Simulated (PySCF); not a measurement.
# CH6N2OSi2: the cost of one run

The runs use PySCF 2.14.0, with density-fitted response routines of our own; the level of theory stands in each step. All values are computed, except where a source is named. Atoms count from 0, in the outputs and in this text.

### Step 1. Starting geometry

12 atoms, charge 0, multiplicity 1; geometry from: GFN2-xTB. The atoms were then displaced at random by about 0.01 Å, so the start is not that level's minimum.

Bonds of the start (Å): O0–C1 1.22, C1–N2 1.35, N2–Si3 1.71, Si3–N4 1.74, N4–Si5 1.76, Si5–N2 1.77, C1–H6 1.11, Si3–H7 1.46, Si3–H8 1.49, N4–H9 1.00, Si5–H10 1.46, Si5–H11 1.45.

### Step 2. Relaxing the molecule at PBE0-D3(BJ)/def2-SVP

The job: settings as JSON, then the geometry in Å.

```
{"job": {"xc": "PBE0", "basis": "def2-SVP", "d3": "d3bj", "grid": 1, "shake": 0.01, "kind": "geom"}, "charge": 0, "multiplicity": 1}
O      2.590650    -0.090380     1.070690
C      1.655470    -0.756650     0.661440
N      0.486910    -0.285300     0.188810
Si    -0.944130    -0.987570    -0.439150
N     -1.437690     0.672000    -0.586610
Si     0.021600     1.419470     0.047100
H      1.731680    -1.862200     0.650760
H     -0.745760    -1.682280    -1.702300
H     -1.699200    -1.747040     0.596190
H     -2.284020     1.095660    -0.904150
H     -0.146760     2.062750     1.348410
H      0.810960     2.133260    -0.940210
```

Launch:

```sh
$ OMP_NUM_THREADS=1 python probes_run.py task.json out
```

This one command runs all jobs of the session in turn.

**Question.** How long does this first job take on 1 thread of Arm Neoverse V2, shared host, and how much memory does it need?

About 49 s, with a peak of 0.51 GiB.
